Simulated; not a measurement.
# IO: from a guess to a relaxed structure

Aim: relax a trial structure of IO and see where it ends.

Computed with an electronic-structure code (DFT PBE+D3(BJ), scalar-relativistic, plane waves, PAW, unless a step's input says otherwise).

## 1. The system as given

Symmetry: P-6m2, No. 187, hexagonal system. The conventional cell has a = 4.023 Å, b = 4.023 Å, c = 4.297 Å, α = 90.00°, β = 90.00°, γ = 120.00°. Around I (site symmetry -6m2) lie 6 O at 3.16 Å. O (site symmetry -6m2) has 6 I at 3.16 Å in its first shell of neighbours.

Coordinates:

```xyz
2
Lattice="4.0229 0.0000 0.0000 -2.0114 3.4839 0.0000 0.0000 0.0000 4.2972" Properties=species:S:1:pos:R:3 pbc="T T T"
I     0.0000    0.0000    2.1486
O     2.0114    1.1613    0.0000
```

A structure generator made this guess: species swapped into a database cell of TiO (P-6m2, No. 187), with O on the Ti sites and I on the O sites. The dimensions are guesses.

## 2. Probe: one point on a coarse mesh

The input, input.yaml:

```yaml
crystal:
  lattice:
    - [4.02288595, 0.0, 0.0]
    - [-2.01144298, 3.48392143, 0.0]
    - [0.0, 0.0, 4.297228]
  atoms:
    - { symbol: I, position: [0.0, 0.0, 0.5] }
    - { symbol: O, position: [0.66666667, 0.33333333, 0.0] }
basis:
  ecutwfc: 420
kpoints:
  mp_grid: { grid: [6, 6, 4] }
hamiltonian:
  xc: pbe
  dispersion: d3bj
scf:
  occupations: { method: gaussian, width: 0.1 }
  lower_state_search: "off"
output:
  forces: true
  stress: true
  eigenvalues: true
```

Launch:

```console
$ dft run input.yaml --threads 1 --pin off --max-ram 2560MiB --backend cpu --events-out ev --progress --plain --runs-dir out
```

What it wrote, shortened:

```text
[...]
SCF converged after 7 iterations
Free energy (F): -8075.117011 eV
[...]
E sigma→0 (E₀):  -8075.108770 eV
Entropy (-TS):   -0.016482 eV (-8.241 meV/atom)
Fermi energy:    2.582208 eV
[...]
--- Forces (eV/Å), atoms counted from 1 ---
  atom   1  I     -0.00000000    -0.00000000     0.00000000
  atom   2  O     -0.00000000    -0.00000000     0.00000000
[...]
--- Stress (GPa, compression-positive) ---
       -9.486562      -0.000000       0.000000
       -0.000000      -9.486562      -0.000000
        0.000000      -0.000000     -13.295733
  P = ⅓ Tr σ = -10.7563 GPa (-107.563 kbar)
--- Band table (eV; the first three rows and the last of 21) ---
  k-point 0: bands = ["-42.5511", "-42.5248", "-42.5248", "-42.4655", "-42.4655", "-13.2137", "-9.4328", "0.2988", "1.4959", "1.4959", "2.8959", "2.8959", "3.3198", "9.5406", "9.9244", "12.8490"]
[...]
```

Wall time 3.3 s (1 thread of Arm Neoverse N1, shared host); peak memory 0.3 GiB.

From the probe: pressure -10.8 GPa, largest force 0.00 eV/Å, gap on this mesh none (metal). A guess like this is first relaxed loosely on the coarse mesh.

## 3. Spin check on a coarse mesh

input.yaml: that of step 2 with these lines changed.

```diff
@@ -7,3 +7,3 @@
     - { symbol: I, position: [0.0, 0.0, 0.5] }
-    - { symbol: O, position: [0.66666667, 0.33333333, 0.0] }
+    - { symbol: O, position: [0.66666667, 0.33333333, 0.0], spin: 1.0 }
 basis:
@@ -22 +22,4 @@
   eigenvalues: true
+  populations: true
+magnetization:
+  spin_polarized: true
```

Launch:

```console
$ dft run input.yaml --threads 1 --pin off --max-ram 2560MiB --backend cpu --events-out ev --progress --plain --runs-dir out
```

What it wrote, shortened:

```text
[...]
SCF converged after 18 iterations
Magnetization: 2.9479 μB (12.9740 up, 10.0260 down)
Absolute magnetization: 2.9522 μB (∫|ρ↑−ρ↓|, with the PAW one-centre terms)
Spin contamination: 0.0107 ħ² per cell (⟨S²⟩ above its minimum at these occupations)
Per-site moments (μB) at R_I (Å): [(0.9927414473294635, 1.3051619450032605), (1.701395724054966, 1.3051619450032605)]
Free energy (F): -8075.378654 eV
[...]
E sigma→0 (E₀):  -8075.373915 eV
Entropy (-TS):   -0.009477 eV (-4.739 meV/atom)
Fermi energy:    2.579367 eV
[...]
--- Forces (eV/Å), atoms counted from 1 ---
  atom   1  I     -0.00000000    -0.00000000     0.00000000
  atom   2  O      0.00000000     0.00000000     0.00000000
[...]
--- Stress (GPa, compression-positive) ---
       -3.559035      -0.000000       0.000000
       -0.000000      -3.559035       0.000000
        0.000000       0.000000      -7.176929
  P = ⅓ Tr σ = -4.7650 GPa (-47.650 kbar)
--- Band table (eV; the first three rows and the last of 42) ---
  k-point 0 ↑: bands = ["-41.9291", "-41.9291", "-41.9280", "-41.9244", "-41.9244", "-15.0085", "-9.4971", "-0.7732", "0.0028", "0.0028", "2.5320", "2.5691", "2.5691", "9.3983", "9.7721", "12.6618"]
[...]
--- Löwdin populations: 2 sites ---
  site symbol       q [e]    m [muB]
     0      I     16.7035     1.2377
     1      O      6.2712     1.7158
  spilling = 0.001103 (of n_electrons = 23.000000)
```

It took 13 s on 1 thread of Arm Neoverse N1, shared host; peak memory 0.31 GiB.

Site by site:

| atom | moment in the atom's sphere (μB) | Löwdin electrons |
| --- | --- | --- |
| I1 | 0.99 | 16.70 |
| O2 | 1.70 | 6.27 |

The same cell is solved with trial moments on O. The largest site moment that stays is 1.70 μB and the cell's total 2.95 μB. 

## 4. Coarse relaxation

input.yaml: that of step 3 with these lines changed.

```diff
@@ -25 +25,6 @@
   spin_polarized: true
+relax:
+  adjacent_minimum: "off"
+  f_tol: 0.04
+  max_steps: 70
+  cell: { stress_tol: 0.4 }
```

Launch:

```console
$ dft run input.yaml --threads 1 --pin off --max-ram 2560MiB --backend cpu --events-out ev --progress --plain --runs-dir out
```

What it wrote:

```text
Warning: RAYON_NUM_THREADS=1 ignored (pool sized by the plan → 1); use --threads N
Engine: dft, aarch64-unknown-linux-gnu
Pseudopotentials: kind: paw
Pseudopotential: I, paw, valence charge 17, recommended cutoff 420 eV (normal), I.paw
Pseudopotential: O, paw, valence charge 6, recommended cutoff 420 eV (normal), O.paw
Functional definition: PBE
  parameter kappa = 0.804
  parameter beta = 0.06672455060314922
  exchange = pbe_x(kappa = kappa, mu = beta*pi^2/3)
  correlation = pbe_c(beta = beta)
Crystal: 2 atoms, lattice volume = 60.227 Å³
Basis set: ecut = 420 eV, 1179 PW (Γ), exchange–correlation on 54×54×60 points (8 copies of the dense FFT grid, shifted against one another)
Bands: 16, of which v1, the nominal top of the filled ones, is band 12 counted from 1 (11 counted from 0)
Symmetry: 12 space group operations
Space group: P-6m2 (ITA 187), of the structure as read, at distance tolerance 3.9e-5 Å
Magnetic group: BNS 187.209 (UNI 1439), of the structure as read, at distance tolerance 3.9e-5 Å
k-points: 21 of 144 (time reversal used)
Non-local potential: I, projectors of the file, l = 0: 2, l = 1: 2, l = 2: 2, l = 3: 2
Non-local potential: O, projectors of the file, l = 0: 2, l = 1: 2, l = 2: 1
PAW form: soft (Blöchl's): semilocal exchange-correlation on the pseudo side does not see the compensation charge
PAW one-centre angular grid: I, 590 points (default); XC on 64 Gauss nodes
PAW one-centre angular grid: O, 110 points (default); XC on 64 Gauss nodes
Starting moments: Σ|m| = 1 μB on 1 of 2 sites
Initial wavefunctions: pseudopotential atomic-orbital guess
Functional: x = pbe(κ = 0.804, μ = 0.2195149727645171), c = pbe(β = 0.06672455060314922)
SCF iter   1: F=—  HF=-8075.326541 eV  |F-HF|=—  |Δ(HF+E_count)|=         —  Δρ=4.74e-2 (↑1.33e-2 ↓4.74e-2)  dr2=2.18e0  dr2_m=2.75e-1  M=1.761 μB ∫|m|=1.762 μB  β_m=1.00  ethr=3.10e-3  ⟨swp⟩=6.1  Hψ=3871  notcnv=0
preconditioner: auto → Kerker (q_TF=auto, 2.324 Å⁻¹)  [metal: Δε(μ)=0.007 eV  Ē_g=11.396 eV  σ=0.100 eV  W_gap=0.04  n_scr=20 (ndim 8)  ℏωp=17.3 eV  f_vac=0.085  D(μ)=6.37/eV (n_scr^D=82)]
spin=Collinear: Kerker preconditioning applied to the charge; magnetization (m = ρ↑ − ρ↓) channel mixes plain (no charge-response kernel on spin).
SCF iter   2: F=—  HF=-8075.207448 eV  |F-HF|=—  |Δ(HF+E_count)|=   1.19e-1  Δρ=1.86e-2 (↑6.58e-3 ↓1.86e-2)  dr2=5.46e-1  dr2_m=2.83e-2  M=1.706 μB ∫|m|=1.711 μB  β_m=0.30  ethr=3.10e-3  ⟨swp⟩=2.2  Hψ=1341  notcnv=0  defer=9
SCF iter   3: F=—  HF=-8075.230192 eV  |F-HF|=—  |Δ(HF+E_count)|=   2.27e-2  Δρ=1.33e-2 (↑6.96e-3 ↓1.33e-2)  dr2=5.18e-2  dr2_m=4.93e-2  M=2.095 μB ∫|m|=2.096 μB  β_m=1.00  ethr=2.37e-3  ⟨swp⟩=1.6  Hψ=803  notcnv=0  defer=9
SCF iter   4: F=—  HF=-8075.269459 eV  |F-HF|=—  |Δ(HF+E_count)|=   3.93e-2  Δρ=5.96e-3 (↑5.96e-3 ↓4.85e-3)  dr2=6.06e-3  dr2_m=1.41e-2  M=2.358 μB ∫|m|=2.359 μB  β_m=1.00  ethr=2.25e-4  ⟨swp⟩=2.0  Hψ=1047  notcnv=0  defer=9
SCF iter   5: F=—  HF=-8075.311468 eV  |F-HF|=—  |Δ(HF+E_count)|=   4.20e-2  Δρ=6.54e-3 (↑4.81e-3 ↓6.54e-3)  dr2=1.34e-2  dr2_m=1.64e-2  M=2.622 μB ∫|m|=2.623 μB  β_m=1.00  ethr=2.63e-5  ⟨swp⟩=2.3  Hψ=1242  notcnv=0  defer=11
SCF iter   6: F=—  HF=-8075.341675 eV  |F-HF|=—  |Δ(HF+E_count)|=   3.02e-2  Δρ=9.14e-3 (↑3.88e-3 ↓9.14e-3)  dr2=1.06e-1  dr2_m=1.47e-2  M=2.835 μB ∫|m|=2.836 μB  β_m=1.00  ethr=2.63e-5  ⟨swp⟩=2.0  Hψ=872  notcnv=0  defer=11
SCF iter   7: F=—  HF=-8075.368535 eV  |F-HF|=—  |Δ(HF+E_count)|=   2.69e-2  Δρ=1.26e-2 (↑5.38e-3 ↓1.26e-2)  dr2=3.35e-1  dr2_m=1.15e-2  M=2.961 μB ∫|m|=2.962 μB  β_m=1.00  ethr=2.63e-5  ⟨swp⟩=2.0  Hψ=855  notcnv=0  defer=11
SCF iter   8: F=—  HF=-8075.388879 eV  |F-HF|=—  |Δ(HF+E_count)|=   2.03e-2  Δρ=1.43e-2 (↑8.56e-3 ↓1.43e-2)  dr2=5.81e-1  dr2_m=5.38e-3  M=2.994 μB ∫|m|=2.995 μB  β_m=1.00  ethr=2.63e-5  ⟨swp⟩=1.7  Hψ=802  notcnv=0  defer=11
SCF iter   9: F=—  HF=-8075.403089 eV  |F-HF|=—  |Δ(HF+E_count)|=   1.42e-2  Δρ=1.54e-2 (↑1.11e-2 ↓1.54e-2)  dr2=7.95e-1  dr2_m=2.92e-3  M=2.998 μB ∫|m|=2.999 μB  β_m=0.30  ethr=2.63e-5  ⟨swp⟩=1.5  Hψ=749  notcnv=0  defer=11
Mixer restart at iter 9: flushing history
spin-set hold released at iteration 9 (site moments contracting): the magnetisation degrees of freedom join the quasi-Newton model from the next iteration; the mixer history was flushed
SCF iter  10: F=—  HF=-8075.375486 eV  |F-HF|=—  |Δ(HF+E_count)|=   2.76e-2  Δρ=2.75e-2 (↑6.15e-3 ↓2.75e-2)  dr2=4.27e-1  dr2_m=1.43e-1  M=2.694 μB ∫|m|=2.699 μB  β_m=0.21  ethr=2.63e-5  ⟨swp⟩=3.4  Hψ=1508  notcnv=0  defer=11
SCF iter  11: F=—  HF=-8075.358301 eV  |F-HF|=—  |Δ(HF+E_count)|=   1.72e-2  Δρ=8.73e-3 (↑6.20e-3 ↓8.73e-3)  dr2=6.73e-3  dr2_m=2.87e-2  M=2.865 μB ∫|m|=2.867 μB  β_m=0.24  ethr=2.63e-5  ⟨swp⟩=2.0  Hψ=1244  notcnv=0  defer=12
SCF iter  12: F=—  HF=-8075.371299 eV  |F-HF|=—  |Δ(HF+E_count)|=   1.30e-2  Δρ=9.46e-3 (↑3.83e-3 ↓9.46e-3)  dr2=2.53e-2  dr2_m=2.37e-2  M=2.873 μB ∫|m|=2.875 μB  β_m=0.47  ethr=2.63e-5  ⟨swp⟩=2.0  Hψ=806  notcnv=0  defer=12
SCF iter  13: F=—  HF=-8075.378836 eV  |F-HF|=—  |Δ(HF+E_count)|=   7.54e-3  Δρ=1.91e-3 (↑9.70e-4 ↓1.91e-3)  dr2=4.34e-3  dr2_m=8.37e-4  M=2.944 μB ∫|m|=2.946 μB  β_m=0.74  ethr=2.63e-5  ⟨swp⟩=2.2  Hψ=1013  notcnv=0  defer=12
SCF iter  14: F=—  HF=-8075.378766 eV  |F-HF|=—  |Δ(HF+E_count)|=   6.97e-5  Δρ=1.40e-3 (↑2.02e-4 ↓1.40e-3)  dr2=2.25e-3  dr2_m=2.60e-4  M=2.941 μB ∫|m|=2.943 μB  β_m=0.68  ethr=1.89e-5  ⟨swp⟩=1.0  Hψ=814  notcnv=0  defer=12
SCF iter  15: F=—  HF=-8075.378645 eV  |F-HF|=—  |Δ(HF+E_count)|=   1.21e-4  Δρ=1.75e-4 (↑4.49e-5 ↓1.75e-4)  dr2=2.62e-5  dr2_m=4.68e-6  M=2.948 μB ∫|m|=2.950 μB  β_m=0.84  ethr=9.78e-6  ⟨swp⟩=1.0  Hψ=654  notcnv=0  defer=12
SCF iter  16: F=—  HF=-8075.378654 eV  |F-HF|=—  |Δ(HF+E_count)|=   8.80e-6  Δρ=8.00e-5 (↑1.47e-5 ↓8.00e-5)  dr2=5.08e-6  dr2_m=9.99e-7  M=2.948 μB ∫|m|=2.950 μB  β_m=0.92  ethr=1.14e-7  ⟨swp⟩=2.0  Hψ=874  notcnv=0  defer=15
SCF iter  17: F=—  HF=-8075.378654 eV  |F-HF|=—  |Δ(HF+E_count)|=   2.21e-7  Δρ=1.03e-5 (↑5.68e-6 ↓1.03e-5)  dr2=1.98e-7  dr2_m=1.08e-8  M=2.948 μB ∫|m|=2.950 μB  β_m=0.96  ethr=2.21e-8  ⟨swp⟩=1.5  Hψ=745  notcnv=0  defer=15
SCF iter  18: F=-8075.378654 eV  HF=-8075.378654 eV  |F-HF|=2.59e-8  |Δ(HF+E_count)|=   1.25e-7  Δρ=5.44e-6 (↑2.41e-6 ↓5.44e-6)  dr2=6.67e-8  dr2_m=2.40e-9  M=2.948 μB ∫|m|=2.950 μB  ethr=4.35e-10  ⟨swp⟩=7.0  Hψ=2874  notcnv=0
SCF 1 converged in 18 iterations: F = -8075.378654 eV  dr2 = 6.67e-8
relax step   1: F+E_penalty+E_count = -8075.37865401 eV  Δ(F+E_penalty+E_count) = +0.000e0 eV  max|allowed force component| = 1.156e-17 eV/Å  Δτ_max = 0.0000 Å  P = -4.765 GPa  Ω = 60.227 Å³  (18 SCF iters, dr2 threshold 1.00e-7 eV, accepted)
[... from here on, the SCF cycles and remarks between the steps are left out ...]
relax step   2: F+E_penalty+E_count = -8075.57420364 eV  Δ(F+E_penalty+E_count) = -1.955e-1 eV  max|allowed force component| = 1.041e-17 eV/Å  Δτ_max = 0.0000 Å  P = -4.970 GPa  Ω = 54.736 Å³  energy of the carried Pulay correction = +7.980e-3 eV  (12 SCF iters, dr2 threshold 2.00e-7 eV, accepted)
relax step   3: F+E_penalty+E_count = -8075.91396619 eV  Δ(F+E_penalty+E_count) = -3.398e-1 eV  max|allowed force component| = 1.446e-17 eV/Å  Δτ_max = 0.0000 Å  P = -11.189 GPa  Ω = 49.450 Å³  energy of the carried Pulay correction = +1.642e-2 eV  (26 SCF iters, dr2 threshold 2.00e-7 eV, accepted)
relax step   4: F+E_penalty+E_count = -8076.34950805 eV  Δ(F+E_penalty+E_count) = -4.355e-1 eV  max|allowed force component| = 4.163e-17 eV/Å  Δτ_max = 0.0000 Å  P = -8.736 GPa  Ω = 42.938 Å³  energy of the carried Pulay correction = +2.804e-2 eV  (19 SCF iters, dr2 threshold 2.00e-7 eV, accepted)
relax step   5: F+E_penalty+E_count = -8076.62184353 eV  Δ(F+E_penalty+E_count) = -2.723e-1 eV  max|allowed force component| = 1.619e-17 eV/Å  Δτ_max = 0.0000 Å  P = -4.120 GPa  Ω = 37.219 Å³  energy of the carried Pulay correction = +3.953e-2 eV  (15 SCF iters, dr2 threshold 2.00e-7 eV, accepted)
relax step   6: F+E_penalty+E_count = -8076.74416614 eV  Δ(F+E_penalty+E_count) = -1.223e-1 eV  max|allowed force component| = 2.429e-17 eV/Å  Δτ_max = 0.0000 Å  P = +0.810 GPa  Ω = 33.849 Å³  energy of the carried Pulay correction = +4.697e-2 eV  (10 SCF iters, dr2 threshold 2.00e-7 eV, accepted)
relax step   7: F+E_penalty+E_count = -8076.70628302 eV  Δ(F+E_penalty+E_count) = +3.788e-2 eV  max|allowed force component| = 1.156e-17 eV/Å  Δτ_max = 0.0000 Å  P = -0.252 GPa  Ω = 33.412 Å³  energy of the carried Pulay correction = +4.801e-2 eV  (10 SCF iters, dr2 threshold 2.00e-7 eV, rejected (line search))
relax step   8: F+E_penalty+E_count = -8076.75150134 eV  Δ(F+E_penalty+E_count) = -7.335e-3 eV  max|allowed force component| = 3.123e-17 eV/Å  Δτ_max = 0.0000 Å  P = -0.357 GPa  Ω = 34.042 Å³  energy of the carried Pulay correction = +4.654e-2 eV  (10 SCF iters, accepted)
relax step   9: F+E_penalty+E_count = -8076.75203276 eV  Δ(F+E_penalty+E_count) = -5.314e-4 eV  max|allowed force component| = 1.850e-17 eV/Å  Δτ_max = 0.0000 Å  P = +0.065 GPa  Ω = 33.873 Å³  energy of the carried Pulay correction = +4.693e-2 eV  (7 SCF iters, dr2 threshold 2.00e-7 eV, accepted)
relax step  10: F+E_penalty+E_count = -8076.74539601 eV  Δ(F+E_penalty+E_count) = +6.637e-3 eV  max|allowed force component| = 3.701e-17 eV/Å  Δτ_max = 0.0000 Å  P = -0.297 GPa  Ω = 33.873 Å³  stress off target by 3.46e-1 GPa  SCF on the basis re-selected at this cell (its energy is not comparable with the rows above)  (6 SCF iters)
basis re-selected at this cell: Δ(F+E_penalty+E_count) = +6.637e-3 eV, ΔP = -0.362 GPa vs the last step (what re-selecting the basis moved, of the pressure what is left beyond the Pulay correction that the steps carried, after the strain that the cell walked since its last selection, with what the two solves' SCF thresholds leave and, on support functions, any second-order correction that the steps lacked; it is no measure of the basis error at this ecutwfc). The dense FFT grid was sized anew with the basis: this SCF ran on 24×24×25 points, the steps before it on 27×27×30, so part of this shift can come from that change (see relax.cell in the input reference). This SCF's stress stands 3.46e-1 GPa from its target on what of the cell is left free (relax.cell.stress_tol is 4.00e-1 GPa) and its largest allowed force component is 3.70e-17 eV/Å (relax.f_tol is 4.00e-2 eV/Å): within both
SCF converged after 6 iterations
Magnetization: 0.0000 μB (11.5000 up, 11.5000 down)
Absolute magnetization: 0.0000 μB (∫|ρ↑−ρ↓|, with the PAW one-centre terms)
Spin contamination: 0.0000 ħ² per cell (⟨S²⟩ above its minimum at these occupations)
Per-site moments (μB) at R_I (Å): [(2.793694335904741e-7, 1.0860851196564), (8.619217140715902e-7, 1.0860851196564)]
Free energy (F): -8076.745396 eV
Harris-Foulkes:  -8076.745396 eV  (|F-HF|=3.37e-11)
Internal energy: -8076.739330 eV  (E = F + TS)
E sigma→0 (E₀):  -8076.742363 eV
Entropy (-TS):   -0.006066 eV (-3.033 meV/atom)
Fermi energy:    11.240209 eV
--- Per-component energies (eV) ---
  E_band       = -299.963673
  E_kinetic    = 360.811802
  E_local      = -1707.325536  (includes V_loc(G=0)·N_el)
  E_nonlocal   = -46.132276
  E_hartree    = 878.699023
  E_xc         = -201.885973
  E_vxc        = -222.725526  (∫ρ·V_xc dr)
  E_paw        = -4967.955170  (= ΣΔE_a)
  E_vpaw       = -441.992489  (= ΣTr[D̂ρ^β])
  E_aug_tail   = 0.002322  (compensation charges beyond the density's cutoff)
  E_ewald      = -2392.371579
  E_disp       = -0.581942  (pairwise vdW)
  E_smearing   = -0.006066  (= −TS)
  E_closure    = -0.000000  (closes the sum)
  Σ components = -8076.745396   (vs F -8076.745396, Δ=0.00e0)
--- Forces (eV/Å), atoms counted from 1 ---
  atom   1  I     -0.00000000    -0.00000000     0.00000000
  atom   2  O     -0.00000000    -0.00000000     0.00000000
  max |Σ_I F_I| component: 1.11e-16 eV/Å
--- Stress (GPa, compression-positive) ---
       -0.272994       0.000000      -0.000000
        0.000000      -0.272994      -0.000000
       -0.000000      -0.000000      -0.346152
  P = ⅓ Tr σ = -0.2974 GPa (-2.974 kbar)
--- Band table (eV; the first three rows and the last of 42) ---
  k-point 0 ↑: bands = ["-35.3900", "-35.3452", "-35.3452", "-35.3041", "-35.3041", "-7.6233", "-2.1276", "5.6202", "8.7562", "8.7562", "12.6798", "12.6798", "13.1342", "17.0189", "20.5608", "22.1457"]
  k-point 1 ↑: bands = ["-35.3878", "-35.3456", "-35.3456", "-35.3041", "-35.3041", "-7.2306", "-3.0578", "6.6097", "8.9513", "8.9513", "11.4774", "12.5703", "12.5703", "18.9218", "21.3613", "21.6620"]
  k-point 2 ↑: bands = ["-35.3857", "-35.3461", "-35.3461", "-35.3040", "-35.3040", "-6.6453", "-4.0961", "8.1624", "9.1737", "9.1737", "9.5581", "12.4231", "12.4231", "20.6871", "21.4245", "21.4245"]
  k-point 20 ↓: bands = ["-35.3721", "-35.3522", "-35.3518", "-35.2911", "-35.2910", "-6.0482", "-1.2468", "4.4426", "5.3344", "6.3965", "7.6789", "12.1539", "12.8983", "19.6442", "22.2407", "24.3325"]
--- Relaxed structure (9 steps of the walk, 8 accepted, 1 SCFs on fresh bases) ---
  F+E_penalty+E_count = -8076.74539601 eV   max|allowed force component| = 3.701e-17 eV/Å   (the final SCF, on the basis selected at the relaxed cell)
  cell:  # Å, volume = 33.8726 Å³
    - [3.2581608150938584, 2.337998077157978e-9, -8.64751732348592e-34]
    - [-1.629080409571695, 2.8216500343172957, -5.875504794325948e-34]
    - [-9.23723764342185e-34, -1.2580237933422144e-33, 3.6844550024532414]
  atoms:
    - { symbol: I, position: [1.8503717008154225e-17, -1.8503717008154225e-17, 0.5] }
    - { symbol: O, position: [0.6666666666666666, 0.33333333333333337, 0.0] }
--- Löwdin populations: 2 sites ---
  site symbol       q [e]    m [muB]
     0      I     16.1643     0.0000
     1      O      6.7050     0.0000
  spilling = 0.005683 (of n_electrons = 23.000000)
```

It took 2 min on 1 thread of Arm Neoverse N1, shared host; peak memory 0.33 GiB.

The steps of the relaxation:

```
step  energy from step 1 (eV/cell)  largest force component (eV/Å)  pressure (GPa)  volume (Å³)
   1                        0.0000                          0.0000           -4.77        60.23
   2                       -0.1955                          0.0000           -4.97        54.74
   3                       -0.5353                          0.0000          -11.19        49.45
   4                       -0.9709                          0.0000           -8.74        42.94
   5                       -1.2432                          0.0000           -4.12        37.22
   6                       -1.3655                          0.0000            0.81        33.85
   7                       -1.3276                          0.0000           -0.25        33.41
   8                       -1.3728                          0.0000           -0.36        34.04
   9                       -1.3734                          0.0000            0.06        33.87
  10                       -1.3667                          0.0000           -0.30        33.87
```

Step 1 is the start. Step 10 repeats the geometry before it on a plane-wave basis chosen anew for that cell, so its energy need not be comparable with the rows above. Step 7 was tried and not accepted.

|  | before | after | change |
| --- | --- | --- | --- |
| a (Å) | 4.023 | 3.258 | -19.0 % |
| b (Å) | 4.023 | 3.258 | -19.0 % |
| c (Å) | 4.297 | 3.684 | -14.3 % |
| volume (Å³/atom) | 30.11 | 16.94 | -43.8 % |
| shortest distance (Å) | 3.164 | 2.633 | -16.8 % |
| space group (0.01 Å) | P-6m2 | P-6m2 | same |

The run keeps the 12 symmetry operations of the start, so it could not have lowered the symmetry.

Site by site:

| atom | Löwdin electrons |
| --- | --- |
| I1 | 16.16 |
| O2 | 6.71 |

(Continued in part 2 of 2.)
